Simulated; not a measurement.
Task: a ladder of methods at one geometry of CH₃BN₂, SMILES NB1C=N1, with the DFT code, driven from Python. Give the script and its output. Use (for the species named): LDA, def2-SVP basis, multiplicity 1. The script varies functional: lda, b3lyp, hf, revpbe, hse06.

```yaml
atoms:
  - { symbol: N, position_ang: [-0.8200, 1.1213, -0.1238] }
  - { symbol: B, position_ang: [-0.1624, -0.1660, -0.3306] }
  - { symbol: C, position_ang: [0.8581, -1.1157, -0.0318] }
  - { symbol: N, position_ang: [-0.0066, -1.4780, -0.8991] }
  - { symbol: H, position_ang: [-1.4934, 1.0466, 0.6744] }
  - { symbol: H, position_ang: [-0.1372, 1.8775, 0.1319] }
  - { symbol: H, position_ang: [1.8227, -1.3537, 0.5334] }
```

`ch3bn2_methods.py`:
```python
"""CH3BN2 at several levels of theory."""

from pathlib import Path
import warnings

import dft as az
import numpy as np

GEOMETRY = """
N    -0.82000    1.12130   -0.12380
B    -0.16240   -0.16600   -0.33060
C     0.85810   -1.11570   -0.03180
N    -0.00660   -1.47800   -0.89910
H    -1.49340    1.04660    0.67440
H    -0.13720    1.87750    0.13190
H     1.82270   -1.35370    0.53340
"""


def main() -> None:
    warnings.simplefilter("ignore", az.DeckWarning)

    molecule = az.Crystal.molecule()
    for line in GEOMETRY.strip().splitlines():
        symbol, *xyz = line.split()
        molecule = molecule.atom(symbol, [float(v) for v in xyz])

    job = molecule.calculation().basis(gaussian="def2-SVP")

    print("functional    E (Ha)        dipole (D)   HOMO (eV)  LUMO (eV)")
    for name in ["lda", "b3lyp", "hf", "revpbe", "hse06"]:
        r = job.functional(name).forces().orbitals().run(threads=1, backend="cpu", runs_dir="runs").report
        lines = Path(r["orbitals_path"]).read_text().splitlines()
        field_of = lambda key: [line.split("=")[1].strip() for line in lines if line.startswith(key)]
        orbitals = [(27.211386 * float(e), s, float(n)) for e, s, n in zip(field_of("Ene="), field_of("Spin="), field_of("Occup="))]
        homo = max(e for e, _, n in orbitals if n > 0.5)
        lumo = min(e for e, _, n in orbitals if n < 0.5)
        dipole = 4.803205 * np.linalg.norm(r["charge_distribution"]["dipole_moment_e_ang"])
        print(f"{name:10s} {r['free_energy_ev'] / 27.211386246:14.6f} {dipole:9.3f} {homo:11.3f} {lumo:10.3f}")


if __name__ == "__main__":
    main()
```

```console
$ python ch3bn2_methods.py
functional    E (Ha)        dipole (D)   HOMO (eV)  LUMO (eV)
lda           -172.555361     3.205      -4.706     -1.937
b3lyp         -174.093727     3.151      -5.780     -0.675
hf            -173.028382     3.457      -9.446      4.110
revpbe        -174.044125     3.048      -4.551     -1.609
hse06         -173.873954     3.219      -5.612     -0.852
```

Caveats:
- Total energies depend on the basis set; only differences at equal settings carry meaning.
- The geometry is a force-field or estimated start, not a minimum of this method, and the basis set is short of its limit. A lower total doesn't mark the better method: functionals have no common bound, and MP2 and coupled cluster aren't variational.
- b3lyp holds the VWN-RPA fit, as in Gaussian; the form of ORCA and Turbomole is b3lyp5.
- Levels such as HOMO and LUMO are orbital energies: with these approximate functionals they aren't the ionisation energy and electron affinity, and their gap isn't the fundamental gap.
- hse06 follows the composition of plane-wave codes, whose totals differ by tens of mHa, up to about 0.1 Ha, from the form usual in Gaussian-basis programs (wpbeh).
- Finished in 4.5 s on 1 thread of Intel(R) Xeon(R) Processor @ 2.30GHz (shared host), peak memory 0.24 GiB.
